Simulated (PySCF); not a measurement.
# C₂H₂F₃I: NMR shieldings, spin-spin couplings, relativistic core levels

Wanted: NMR shieldings, spin-spin couplings, relativistic core levels for C₂H₂F₃I (`FC(F)(F)CI`).

Computed with PySCF 2.14.0 and routines of our own; the level stands in each step. Atoms count from 0.

## Step 1: The starting structure

8 atoms, charge 0, multiplicity 1; geometry from: GFN2-xTB.

## Step 2: Optimising the geometry at PBE0-D3(BJ)/def2-SVP

The job: settings as JSON, then the geometry in Å.

```
{"job": {"xc": "PBE0", "basis": "def2-SVP", "d3": "d3bj", "grid": 1, "maxiter": 30, "shake": 0.01, "kind": "geom"}, "charge": 0, "multiplicity": 1}
F     -1.486930     1.022300     0.004370
C     -0.751570    -0.058060    -0.125480
F     -1.264870    -0.961160     0.713090
F     -0.908660    -0.514230    -1.363640
C      0.697560     0.271500     0.146890
I      1.915510    -1.459800    -0.038090
H      1.050060     1.020570    -0.558780
H      0.804040     0.659750     1.169170
```

The run is started by

```
$ OMP_NUM_THREADS=1 python heavy_run.py task.json out
```

The driver reads the jobs from task.json and runs them one after another.

The log of the run:

```text
step   0  E = -674.01396445  max force = 0.020590
step   1  E = -674.01507818  max force = 0.007003
step   2  E = -674.01525204  max force = 0.002634
step   3  E = -674.01527077  max force = 0.001206
step   4  E = -674.01527572  max force = 0.000385
optimisation converged
```

It took 26 s on 1 thread of Arm Neoverse V1, shared host; peak memory 0.44 GiB.

The steps of the relaxation:

| step | energy from step 0 (eV) | largest force component (eV/Å) |
| --- | --- | --- |
| 0 | 0.0000 | 1.0588 |
| 1 | -0.0303 | 0.3601 |
| 2 | -0.0350 | 0.1354 |
| 3 | -0.0355 | 0.0620 |
| 4 | -0.0357 | 0.0198 |

Distances of close pairs at the start and the end, largest changes first:

| bond | before (Å) | after (Å) | change (Å) |
| --- | --- | --- | --- |
| F0–C1 | 1.313 | 1.339 | +0.026 |
| C4–I5 | 2.125 | 2.137 | +0.013 |
| C4–H6 | 1.088 | 1.096 | +0.008 |
| C1–F2 | 1.335 | 1.330 | -0.005 |
| C4–H7 | 1.099 | 1.096 | -0.002 |
| C1–F3 | 1.329 | 1.330 | +0.001 |
| C1–C4 | 1.511 | 1.510 | -0.001 |

The final coordinates are the input of the step that follows.

| at the end point | value |
| --- | --- |
| point group (found at 0.08 Å tolerance) | Cs |
| rotational constants (GHz, main isotopes) | 5.351, 0.866, 0.861 |
| dipole moment (D) | 1.70 |

## Step 3: NMR shieldings: PBE0/pcJ-2 I:dyall-v3z (triple-zeta basis), spin–orbit

The job: settings as JSON, then the geometry in Å.

```
{"job": {"kind": "hnmr", "xc": "PBE0", "basis": {"default": "pcJ-2", "I": "dyall-v3z"}, "rel": "so"}, "charge": 0, "multiplicity": 1}
F     -1.162014     0.974543    -0.069260
C     -0.393045    -0.114192    -0.196961
F     -0.950363    -1.088667     0.516513
F     -0.413842    -0.476085    -1.476435
C      0.999577     0.220758     0.281167
I      2.375179    -1.407300     0.120362
H      1.394459     1.049405    -0.317876
H      0.954702     0.513695     1.336644
```

Level: PBE0/pcJ-2 I:dyall-v3z GIAO NMR shielding, X2C with spin-orbit coupling, screened-nuclear two-electron part, Gaussian nuclei, gas phase.

The log of the run:

```text
spin-free SCF
coarse grid: 39232 points
cycle   1  E = -7492.2825098330  dE =  5.930e-01  |g| = 9.190e-01  |ddm| = 2.434e+00
cycle   2  E = -7492.1329438501  dE =  1.496e-01  |g| = 1.377e+00  |ddm| = 8.300e-01
cycle   3  E = -7492.4077780143  dE = -2.748e-01  |g| = 7.333e-02  |ddm| = 5.075e-01
cycle   4  E = -7492.4080186890  dE = -2.407e-04  |g| = 6.232e-02  |ddm| = 7.853e-02
cycle   5  E = -7492.4089583870  dE = -9.397e-04  |g| = 9.392e-03  |ddm| = 4.558e-02
cycle   6  E = -7492.4089768566  dE = -1.847e-05  |g| = 2.350e-03  |ddm| = 8.875e-03
cycle   7  E = -7492.4089773318  dE = -4.752e-07  |g| = 4.078e-04  |ddm| = 1.209e-03
final grid: 82016 points
cycle   8  E = -7492.4090993344  dE = -5.879e-05  |g| = 3.377e-02  |ddm| = 1.860e-03
cycle   9  E = -7492.4090992892  dE =  4.520e-08  |g| = 7.746e-04  |ddm| = 5.788e-04
cycle  10  E = -7492.4090991842  dE =  1.050e-07  |g| = 1.124e-03  |ddm| = 8.028e-04
cycle  11  E = -7492.4090993765  dE = -1.923e-07  |g| = 4.343e-05  |ddm| = 4.766e-04
cycle  12  E = -7492.4090993768  dE = -3.165e-10  |g| = 9.732e-06  |ddm| = 2.954e-05
converged SCF energy = -7492.4090993768
two-component SCF
cycle   1  E = -7491.4761001734  dE = -7.491e+03  |FDS-SDF| = 1.250e+02
cycle   2  E = -7493.6469476365  dE = -2.171e+00  |FDS-SDF| = 3.995e-01
cycle   3  E = -7493.6478832903  dE = -9.357e-04  |FDS-SDF| = 1.552e-02
cycle   4  E = -7493.6479591408  dE = -7.585e-05  |FDS-SDF| = 8.182e-03
cycle   5  E = -7493.6479716790  dE = -1.254e-05  |FDS-SDF| = 2.476e-03
cycle   6  E = -7493.6479779273  dE = -6.248e-06  |FDS-SDF| = 1.026e-03
cycle   7  E = -7493.6479785752  dE = -6.480e-07  |FDS-SDF| = 4.948e-04
cycle   8  E = -7493.6479786536  dE = -7.841e-08  |FDS-SDF| = 1.024e-04
cycle   9  E = -7493.6479786561  dE = -2.464e-09  |FDS-SDF| = 2.939e-05
converged, E = -7493.6479786561

Field gradients (au) and densities at the nuclei (bohr^-3)
atom        Vxx        Vyy        Vzz        centre      nuclear mean
  0 F     -1.3568    -1.4117     2.7686        452.759        452.738
  1 C      0.1871     0.2010    -0.3881        126.511        126.507
  2 F     -1.3441    -1.4389     2.7829        452.747        452.725
  3 F     -1.3434    -1.4387     2.7822        452.747        452.726
  4 C     -0.0813    -0.2213     0.3026        126.561        126.556
  5 I     -6.4593    -6.7454    13.2048     248945.972     238992.182
  6 H     -0.1284    -0.1383     0.2667          0.471          0.471
  7 H     -0.1283    -0.1381     0.2664          0.471          0.471
without picture change
  5 I                           14.3526                    540922.953

Core orbital energies (eV)
atom   shell        mean    spread
  5 I  1s       -33019.127   0.000
  5 I  2s        -5126.491   0.000
  5 I  3s        -1045.511   0.000
  5 I  4s         -187.979   0.000
  5 I  5s          -19.794   0.000
  5 I  2p1/2     -4806.375   0.000
  5 I  2p3/2     -4508.128   0.038
  5 I  3p1/2      -913.012   0.000
  5 I  3p3/2      -856.299   0.105
  5 I  4p1/2      -141.167   0.000
  5 I  4p3/2      -130.071   0.235
  5 I  3d3/2      -623.566   0.107
  5 I  3d5/2      -611.801   0.139
  5 I  4d3/2       -54.370   0.291
  5 I  4d5/2       -52.609   0.388

Shielding tensors (ppm)
atom      isotropic    diamagn.    paramagn.     s11        s22        s33       span
  0 F       255.71      467.64     -211.94     167.45     258.33     341.33     173.88
  1 C        53.66      235.36     -181.70      50.56      53.38      57.05       6.49
  2 F       260.20      467.22     -207.02     178.72     260.20     341.68     162.97
  3 F       259.77      466.94     -207.16     178.54     260.20     340.58     162.04
  4 C       189.06      244.40      -55.34     156.47     178.59     232.12      75.65
  5 I      5188.81     5075.50      113.30    4535.18    4676.32    6354.91    1819.73
  6 H        27.65       28.44       -0.79      19.19      27.16      36.61      17.43
  7 H        27.65       28.53       -0.88      19.21      27.14      36.60      17.39
```

It took 11 min on 1 thread of Arm Neoverse V1, shared host; peak memory 2.5 GiB.

Key values:

| quantity | value |
| --- | --- |
| energy from spin-orbit coupling | -1.2389 Eh |

The fields below are evaluated on a grid from the run's orbitals.

Frontier orbitals at PBE0/dyall-v3z+pcJ-2, with the share of their density that lies nearest to each atom:

| orbital | energy (eV) | lies on |
| --- | --- | --- |
| HOMO | -7.52 | I5 91 % |
| LUMO | -1.41 | I5 56 %; C4 26 % |

ELF in a plane through or near 4 of the atoms.

Values, 10 rows by 14 columns:
```
0.00 0.00 0.00 0.00 0.00 0.00 0.00 0.00 0.00 0.00 0.00 0.00 0.00 0.00
0.00 0.00 0.00 0.00 0.00 0.00 0.00 0.00 0.00 0.00 0.00 0.00 0.00 0.00
0.00 0.00 0.00 0.00 0.00 0.06 0.09 0.01 0.16 0.28 0.07 0.00 0.00 0.00
0.00 0.00 0.02 0.01 0.04 0.39 0.51 0.05 0.65 0.86 0.60 0.08 0.00 0.00
0.00 0.12 0.51 0.40 0.16 0.52 0.24 0.55 0.65 0.25 0.85 0.24 0.00 0.00
0.02 0.59 0.87 0.68 0.34 0.85 0.61 0.78 0.49 0.30 0.13 0.02 0.00 0.00
0.03 0.56 0.74 0.50 0.28 0.37 0.20 0.16 0.26 0.09 0.01 0.00 0.00 0.00
0.00 0.16 0.54 0.35 0.31 0.78 0.30 0.01 0.02 0.02 0.00 0.00 0.00 0.00
0.00 0.01 0.18 0.54 0.80 0.82 0.28 0.00 0.00 0.00 0.00 0.00 0.00 0.00
0.00 0.00 0.01 0.11 0.32 0.28 0.03 0.00 0.00 0.00 0.00 0.00 0.00 0.00
```
The map spans 9.5 Å across and 7.5 Å up, centred on the molecule. Atoms in the plane (x, y in Å): F0 (1.6, 0.8), C1 (0.8, -0.2), C4 (-0.6, 0.4), I5 (-2.2, -1.1).

On the surface of density 0.002 e/bohr³ the electrostatic potential runs from -0.44 V near F3 to 1.64 V near H6.

## Step 4: Spin-spin couplings: PBE0/pcJ-2 I:dyall-v3z (triple-zeta basis), spin–orbit

Settings changed since step 3:

```diff
@@ -1,2 +1,2 @@
-{"job": {"kind": "hnmr", "xc": "PBE0", "basis": {"default": "pcJ-2", "I": "dyall-v3z"}, "rel": "so"}, "charge": 0, "multiplicity": 1}
+{"job": {"kind": "hj", "xc": "PBE0", "basis": {"default": "pcJ-2", "I": "dyall-v3z"}, "rel": "so", "atoms": [5]}, "charge": 0, "multiplicity": 1}
 F     -1.162014     0.974543    -0.069260
```

Method: PBE0/pcJ-2 I:dyall-v3z indirect spin-spin coupling, X2C with spin-orbit coupling, screened-nuclear two-electron part, Gaussian nuclei, gas phase.

The log of the run:

```text
spin-free SCF
coarse grid: 39232 points
cycle   1  E = -7492.2825098330  dE =  5.930e-01  |g| = 9.190e-01  |ddm| = 2.434e+00
cycle   2  E = -7492.1329438501  dE =  1.496e-01  |g| = 1.377e+00  |ddm| = 8.300e-01
cycle   3  E = -7492.4077780143  dE = -2.748e-01  |g| = 7.333e-02  |ddm| = 5.075e-01
cycle   4  E = -7492.4080186890  dE = -2.407e-04  |g| = 6.232e-02  |ddm| = 7.853e-02
cycle   5  E = -7492.4089583870  dE = -9.397e-04  |g| = 9.392e-03  |ddm| = 4.558e-02
cycle   6  E = -7492.4089768566  dE = -1.847e-05  |g| = 2.350e-03  |ddm| = 8.875e-03
cycle   7  E = -7492.4089773318  dE = -4.752e-07  |g| = 4.078e-04  |ddm| = 1.209e-03
final grid: 82016 points
cycle   8  E = -7492.4090993344  dE = -5.879e-05  |g| = 3.377e-02  |ddm| = 1.860e-03
cycle   9  E = -7492.4090992892  dE =  4.520e-08  |g| = 7.746e-04  |ddm| = 5.788e-04
cycle  10  E = -7492.4090991842  dE =  1.050e-07  |g| = 1.124e-03  |ddm| = 8.028e-04
cycle  11  E = -7492.4090993765  dE = -1.923e-07  |g| = 4.343e-05  |ddm| = 4.766e-04
cycle  12  E = -7492.4090993768  dE = -3.165e-10  |g| = 9.732e-06  |ddm| = 2.954e-05
converged SCF energy = -7492.4090993768
two-component SCF
cycle   1  E = -7491.4761001734  dE = -7.491e+03  |FDS-SDF| = 1.250e+02
cycle   2  E = -7493.6469476365  dE = -2.171e+00  |FDS-SDF| = 3.995e-01
cycle   3  E = -7493.6478832903  dE = -9.357e-04  |FDS-SDF| = 1.552e-02
cycle   4  E = -7493.6479591408  dE = -7.585e-05  |FDS-SDF| = 8.182e-03
cycle   5  E = -7493.6479716790  dE = -1.254e-05  |FDS-SDF| = 2.476e-03
cycle   6  E = -7493.6479779273  dE = -6.248e-06  |FDS-SDF| = 1.026e-03
cycle   7  E = -7493.6479785752  dE = -6.480e-07  |FDS-SDF| = 4.948e-04
cycle   8  E = -7493.6479786536  dE = -7.841e-08  |FDS-SDF| = 1.024e-04
cycle   9  E = -7493.6479786561  dE = -2.464e-09  |FDS-SDF| = 2.939e-05
converged, E = -7493.6479786561

Indirect spin-spin couplings
  i        j     bonds      J/Hz   K/1e19 T2/J   anisotropy/Hz
  5 127I    0  19F    3      -47.79      -20.98       -66.2
  5 127I    1  13C    2       -2.03       -3.34        49.4
  5 127I    2  19F    3       -5.87       -2.58        56.5
  5 127I    3  19F    3       -6.22       -2.73        62.7
  5 127I    4  13C    1     -125.65     -206.45        31.0
  5 127I    6   1H    2       21.05        8.70       -33.0
  5 127I    7   1H    2       21.11        8.72       -32.9
```

It took 8.2 min on 1 thread of Arm Neoverse V1, shared host; peak memory 2.1 GiB.

From this job:

| quantity | value |
| --- | --- |
| energy from spin-orbit coupling | -1.2389 Eh |

## Step 5: Relativistic core levels: PBE0/pcJ-2 I:dyall-v3z (triple-zeta basis), spin–orbit

Settings changed since step 4:

```diff
@@ -1,2 +1,2 @@
-{"job": {"kind": "hj", "xc": "PBE0", "basis": {"default": "pcJ-2", "I": "dyall-v3z"}, "rel": "so", "atoms": [5]}, "charge": 0, "multiplicity": 1}
+{"job": {"kind": "hxps", "xc": "PBE0", "basis": {"default": "pcJ-2", "I": "dyall-v3z"}, "rel": "so", "holes": [[5, "3d"], [5, "4d"]]}, "charge": 0, "multiplicity": 1}
 F     -1.162014     0.974543    -0.069260
```

Method: PBE0/pcJ-2 I:dyall-v3z core ionisation, delta-SCF with one localised hole, X2C with spin-orbit coupling, screened-nuclear two-electron part, Gaussian nuclei, gas phase.

The log of the run:

```text
spin-free SCF
coarse grid: 39232 points
cycle   1  E = -7492.2825098330  dE =  5.930e-01  |g| = 9.190e-01  |ddm| = 2.434e+00
cycle   2  E = -7492.1329438501  dE =  1.496e-01  |g| = 1.377e+00  |ddm| = 8.300e-01
cycle   3  E = -7492.4077780143  dE = -2.748e-01  |g| = 7.333e-02  |ddm| = 5.075e-01
cycle   4  E = -7492.4080186890  dE = -2.407e-04  |g| = 6.232e-02  |ddm| = 7.853e-02
cycle   5  E = -7492.4089583870  dE = -9.397e-04  |g| = 9.392e-03  |ddm| = 4.558e-02
cycle   6  E = -7492.4089768566  dE = -1.847e-05  |g| = 2.350e-03  |ddm| = 8.875e-03
cycle   7  E = -7492.4089773318  dE = -4.752e-07  |g| = 4.078e-04  |ddm| = 1.209e-03
final grid: 82016 points
cycle   8  E = -7492.4090993344  dE = -5.879e-05  |g| = 3.377e-02  |ddm| = 1.860e-03
cycle   9  E = -7492.4090992892  dE =  4.520e-08  |g| = 7.746e-04  |ddm| = 5.788e-04
cycle  10  E = -7492.4090991842  dE =  1.050e-07  |g| = 1.124e-03  |ddm| = 8.028e-04
cycle  11  E = -7492.4090993765  dE = -1.923e-07  |g| = 4.343e-05  |ddm| = 4.766e-04
cycle  12  E = -7492.4090993768  dE = -3.165e-10  |g| = 9.732e-06  |ddm| = 2.954e-05
converged SCF energy = -7492.4090993768
two-component SCF
cycle   1  E = -7491.4761001734  dE = -7.491e+03  |FDS-SDF| = 1.250e+02
cycle   2  E = -7493.6469476365  dE = -2.171e+00  |FDS-SDF| = 3.995e-01
cycle   3  E = -7493.6478832903  dE = -9.357e-04  |FDS-SDF| = 1.552e-02
cycle   4  E = -7493.6479591408  dE = -7.585e-05  |FDS-SDF| = 8.182e-03
cycle   5  E = -7493.6479716790  dE = -1.254e-05  |FDS-SDF| = 2.476e-03
cycle   6  E = -7493.6479779273  dE = -6.248e-06  |FDS-SDF| = 1.026e-03
cycle   7  E = -7493.6479785752  dE = -6.480e-07  |FDS-SDF| = 4.948e-04
cycle   8  E = -7493.6479786536  dE = -7.841e-08  |FDS-SDF| = 1.024e-04
cycle   9  E = -7493.6479786561  dE = -2.464e-09  |FDS-SDF| = 2.939e-05
converged, E = -7493.6479786561

Field gradients (au) and densities at the nuclei (bohr^-3)
atom        Vxx        Vyy        Vzz        centre      nuclear mean
  0 F     -1.3568    -1.4117     2.7686        452.759        452.738
  1 C      0.1871     0.2010    -0.3881        126.511        126.507
  2 F     -1.3441    -1.4389     2.7829        452.747        452.725
  3 F     -1.3434    -1.4387     2.7822        452.747        452.726
  4 C     -0.0813    -0.2213     0.3026        126.561        126.556
  5 I     -6.4593    -6.7454    13.2048     248945.972     238992.182
  6 H     -0.1284    -0.1383     0.2667          0.471          0.471
  7 H     -0.1283    -0.1381     0.2664          0.471          0.471
without picture change
  5 I                           14.3526                    540922.953

Core orbital energies (eV)
atom   shell        mean    spread
  5 I  1s       -33019.127   0.000
  5 I  2s        -5126.491   0.000
  5 I  3s        -1045.511   0.000
  5 I  4s         -187.979   0.000
  5 I  5s          -19.794   0.000
  5 I  2p1/2     -4806.375   0.000
  5 I  2p3/2     -4508.128   0.038
  5 I  3p1/2      -913.012   0.000
  5 I  3p3/2      -856.299   0.105
  5 I  4p1/2      -141.167   0.000
  5 I  4p3/2      -130.071   0.235
  5 I  3d3/2      -623.566   0.107
  5 I  3d5/2      -611.801   0.139
  5 I  4d3/2       -54.370   0.291
  5 I  4d5/2       -52.609   0.388

hole in 3d5/2 of atom 5
cycle   1  E = -7470.0063086010  dE = -7.470e+03  |FDS-SDF| = 4.793e+00
cycle   2  E = -7470.2696727984  dE = -2.634e-01  |FDS-SDF| = 3.480e+00
cycle   3  E = -7470.6994767172  dE = -4.298e-01  |FDS-SDF| = 1.727e-01
cycle   4  E = -7470.7010648006  dE = -1.588e-03  |FDS-SDF| = 1.327e-01
cycle   5  E = -7470.7046153291  dE = -3.551e-03  |FDS-SDF| = 1.949e-02
cycle   6  E = -7470.7046593809  dE = -4.405e-05  |FDS-SDF| = 5.275e-03
cycle   7  E = -7470.7046631310  dE = -3.750e-06  |FDS-SDF| = 1.268e-03
cycle   8  E = -7470.7046634444  dE = -3.135e-07  |FDS-SDF| = 3.490e-04
cycle   9  E = -7470.7046634766  dE = -3.213e-08  |FDS-SDF| = 1.323e-04
converged, E = -7470.7046634766
hole in 4d5/2 of atom 5
cycle   1  E = -7491.3511034455  dE = -7.491e+03  |FDS-SDF| = 1.266e+00
cycle   2  E = -7491.4446363155  dE = -9.353e-02  |FDS-SDF| = 1.253e+00
cycle   3  E = -7491.5575085779  dE = -1.129e-01  |FDS-SDF| = 1.086e-01
cycle   4  E = -7491.5590239485  dE = -1.515e-03  |FDS-SDF| = 4.681e-02
cycle   5  E = -7491.5594011113  dE = -3.772e-04  |FDS-SDF| = 1.122e-02
cycle   6  E = -7491.5594213916  dE = -2.028e-05  |FDS-SDF| = 3.347e-03
cycle   7  E = -7491.5594233386  dE = -1.947e-06  |FDS-SDF| = 8.806e-04
cycle   8  E = -7491.5594237189  dE = -3.802e-07  |FDS-SDF| = 3.727e-04
cycle   9  E = -7491.5594238244  dE = -1.055e-07  |FDS-SDF| = 2.087e-04
cycle  10  E = -7491.5594238670  dE = -4.262e-08  |FDS-SDF| = 1.065e-04
converged, E = -7491.5594238670

Core binding energies (eV)
atom   line    delta-SCF   -orbital   splitting
  5 I  3d5/2     624.281     611.80    11.765
  5 I  4d5/2      56.739      52.61     1.761
```

Wall time 8.8 min (1 thread of Arm Neoverse V1, shared host); peak memory 2.4 GiB.

From this job:

| quantity | value |
| --- | --- |
| energy from spin-orbit coupling | -1.2389 Eh |

## Step 6: Summary of results

| quantity | value |
| --- | --- |
| point group | Cs |
| rotational constants (main isotopes) | 5.35, 0.87, 0.86 GHz |
| energy from spin-orbit coupling (step 3, PBE0/pcJ-2 I:dyall-v3z (triple-zeta basis), spin–orbit) | -1.2389 Eh |
| shieldings (step 3, PBE0/pcJ-2 I:dyall-v3z (triple-zeta basis), spin–orbit) | F0 255.7, C1 53.7, F2 260.2, F3 259.8, C4 189.1, I5 5188.8 ppm |
| surface potential, least and greatest | -0.44 V and 1.64 V |
| energy from spin-orbit coupling (step 4, PBE0/pcJ-2 I:dyall-v3z (triple-zeta basis), spin–orbit) | -1.2389 Eh |
| largest reduced coupling (step 4, PBE0/pcJ-2 I:dyall-v3z (triple-zeta basis), spin–orbit) | I5–C4: J = -125.7 Hz, K = -206·10¹⁹ T²/J |
| I5 3d5/2 binding energy (step 5, PBE0/pcJ-2 I:dyall-v3z (triple-zeta basis), spin–orbit) | 624.3 eV, 3d3/2 636.0 eV |
| I5 4d5/2 binding energy (step 5, PBE0/pcJ-2 I:dyall-v3z (triple-zeta basis), spin–orbit) | 56.7 eV, 4d3/2 58.5 eV |
| energy from spin-orbit coupling (step 5, PBE0/pcJ-2 I:dyall-v3z (triple-zeta basis), spin–orbit) | -1.2389 Eh |

**Reading.** Over 4 steps the energy fell by 0.036 eV; of the bonded pairs, F0–C1 changed most, 1.313 to 1.339 Å. In step 3, I5 has the widest tensor, 1820 ppm. By nearest atom (PBE0/dyall-v3z+pcJ-2), the HOMO sits on I5 91 % and the LUMO on I5 56 %; C4 26 %.
